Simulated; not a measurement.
# C3N: one candidate of a structure search, part 3 of 3

The task: take a trial cell of C3N to zero force and stress.

DFT PBE, scalar-relativistic, plane waves, PAW. Earlier steps stand in the parts before.

### Step 5. Spin check on a coarse mesh

Input file input.yaml:

```yaml
crystal:
  lattice:
    - [3.3728845991, 0.0, 0.0]
    - [0.0, 3.3728845991, 0.0]
    - [0.0, 0.0, 2.3913397421]
  atoms:
    - { symbol: C, position: [0.0, 0.5, 0.5], spin: 1.0 }
    - { symbol: C, position: [0.5, 0.0, 0.5], spin: 1.0 }
    - { symbol: C, position: [0.5, 0.5, 0.0], spin: 1.0 }
    - { symbol: "N", position: [0.0, 0.0, 0.0], spin: 1.0 }
basis:
  ecutwfc: 420
kpoints:
  mp_grid: { grid: [6, 6, 8] }
hamiltonian:
  xc: pbe
scf:
  occupations: { method: gaussian, width: 0.1 }
  lower_state_search: "off"
output:
  forces: true
  stress: true
  eigenvalues: true
  populations: true
magnetization:
  spin_polarized: true
```

Started as:

```console
> dft run input.yaml --threads 1 --pin off --max-ram 2560MiB --backend cpu --events-out ev --progress --plain --runs-dir out
```

Log, shortened:

```text
[...]
SCF converged after 18 iterations
Magnetization: -0.0000 μB (8.5000 up, 8.5000 down)
Absolute magnetization: 0.0000 μB (∫|ρ↑−ρ↓|, with the PAW one-centre terms)
Spin contamination: 0.0000 ħ² per cell (⟨S²⟩ above its minimum at these occupations)
[...]
--- Band table (eV; the first three rows and the last of 100) ---
  k-point 0 ↑: bands = ["-9.1213", "-0.2028", "2.2236", "2.2236", "2.5539", "8.8241", "8.9799", "8.9799", "9.6958", "13.6710", "15.2959", "17.1260", "17.1260", "19.0770", "19.2913"]
[...]
--- Löwdin populations: 4 sites ---
  site symbol       q [e]    m [muB]
     0      C      3.9241     0.0000
     1      C      3.9241     0.0000
     2      C      3.9441    -0.0000
     3      N      5.1282    -0.0000
  spilling = 0.004673 (of n_electrons = 17.000000)
```

It took 4.8 s on 1 thread of Arm Neoverse V1, shared host; peak memory 0.28 GiB.

Per atom:

```
atom  Löwdin electrons
  C1              3.92
  C2              3.92
  C3              3.94
  N4              5.13
```

The same cell is solved with trial moments on C and N. The largest site moment that stays is 0.00 μB and the cell's total 0.00 μB. The workflow keeps spin only above 0.25 μB on a site, so the next run goes without spin.

### Step 6. Relaxation on the finer mesh

The end of the coarse run is made exact in the group found at a tolerance of 0.06 Å and reduced to its primitive cell.

Input file input.yaml:

```yaml
crystal:
  lattice:
    - [3.3728845991, 0.0, 0.0]
    - [0.0, 3.3728845991, 0.0]
    - [0.0, 0.0, 2.3913397421]
  atoms:
    - { symbol: C, position: [0.0, 0.5, 0.5] }
    - { symbol: C, position: [0.5, 0.0, 0.5] }
    - { symbol: C, position: [0.5, 0.5, 0.0] }
    - { symbol: "N", position: [0.0, 0.0, 0.0] }
basis:
  ecutwfc: 420
kpoints:
  mp_grid: { grid: [14, 14, 20] }
hamiltonian:
  xc: pbe
scf:
  occupations: { method: gaussian, width: 0.1 }
output:
  forces: true
  stress: true
  eigenvalues: true
relax:
  adjacent_minimum: "off"
  f_tol: 0.01
  max_steps: 80
  cell: { stress_tol: 0.05 }
```

Started as:

```console
> dft run input.yaml --threads 1 --pin off --max-ram 2560MiB --backend cpu --events-out ev --progress --plain --runs-dir out
```

Log, shortened:

```text
Warning: RAYON_NUM_THREADS=1 ignored (pool sized by the plan → 1); use --threads N
[...]
[... 4 set-up lines as earlier in the session ...]
[...]
Crystal: 4 atoms, lattice volume = 27.205 Å³
[...]
  cell:  # Å, volume = 27.2461 Å³
    - [3.377753725024633, 5.062190731345065e-35, 0.0]
    - [5.062190731345065e-35, 3.377753725024633, 0.0]
    - [0.0, 0.0, 2.3880730811269477]
  atoms:
    - { symbol: C, position: [5.332249900390905e-36, 0.5, 0.5] }
    - { symbol: C, position: [0.5, -1.132667462501354e-37, 0.5] }
    - { symbol: C, position: [0.5, 0.5, 0.0] }
    - { symbol: N, position: [-1.8052976786944378e-36, 3.3282997744270038e-37, 0.0] }
```

It took 42 s on 1 thread of Arm Neoverse V1, shared host; peak memory 0.41 GiB.

The steps of the relaxation:

```csv
step,energy from step 1 (eV/cell),largest force component (eV/Å),pressure (GPa),volume (Å³)
1,0.0000,0.0000,0.33,27.20
2,-0.0001,0.0000,0.10,27.23
3,-0.0001,0.0000,0.07,27.24
4,-0.0001,0.0000,0.00,27.25
5,-0.0002,0.0000,0.01,27.25
```

Step 1 is the start. Step 5 repeats the geometry before it on a plane-wave basis chosen anew for that cell, so its energy need not be comparable with the rows above.

|  | before | after | change |
| --- | --- | --- | --- |
| a (Å) | 3.373 | 3.378 | +0.1 % |
| b (Å) | 3.373 | 3.378 | +0.1 % |
| c (Å) | 2.391 | 2.388 | -0.1 % |
| volume (Å³/atom) | 6.80 | 6.81 | +0.2 % |
| shortest distance (Å) | 2.067 | 2.068 | +0.1 % |
| space group (0.01 Å) | P4/mmm | P4/mmm | same |

The run keeps the 16 symmetry operations of the start, so it could not have lowered the symmetry.

### Step 7. Results

What follows sums up all 3 parts. Changes of volume or cell count from the first structure of part 1.

| quantity | value |
| --- | --- |
| symmetry at the end (tolerance 0.05 Å) | space group P4/mmm (No. 123) |
| conventional cell | a = 3.378 Å, b = 3.378 Å, c = 2.388 Å, α = 90.00°, β = 90.00°, γ = 90.00° |
| volume | 6.81 Å³/atom |
| energy over the elements (uncorrected; H, N, O, F and Cl as molecules) | +4.31 eV/atom |
| gap on the mesh | none (metal) |

The space group P4/mmm (No. 123) is kept, and the volume per atom shrinks by 40.5 % from the first guess. With a positive formation energy it can't be a ground state. No finished test with a distortion of lower symmetry is shown, so the end may be a saddle point. A spin-polarised run here lost its starting moments, which speaks against magnetism, though one start doesn't rule it out. Other magnetic orders were not searched.
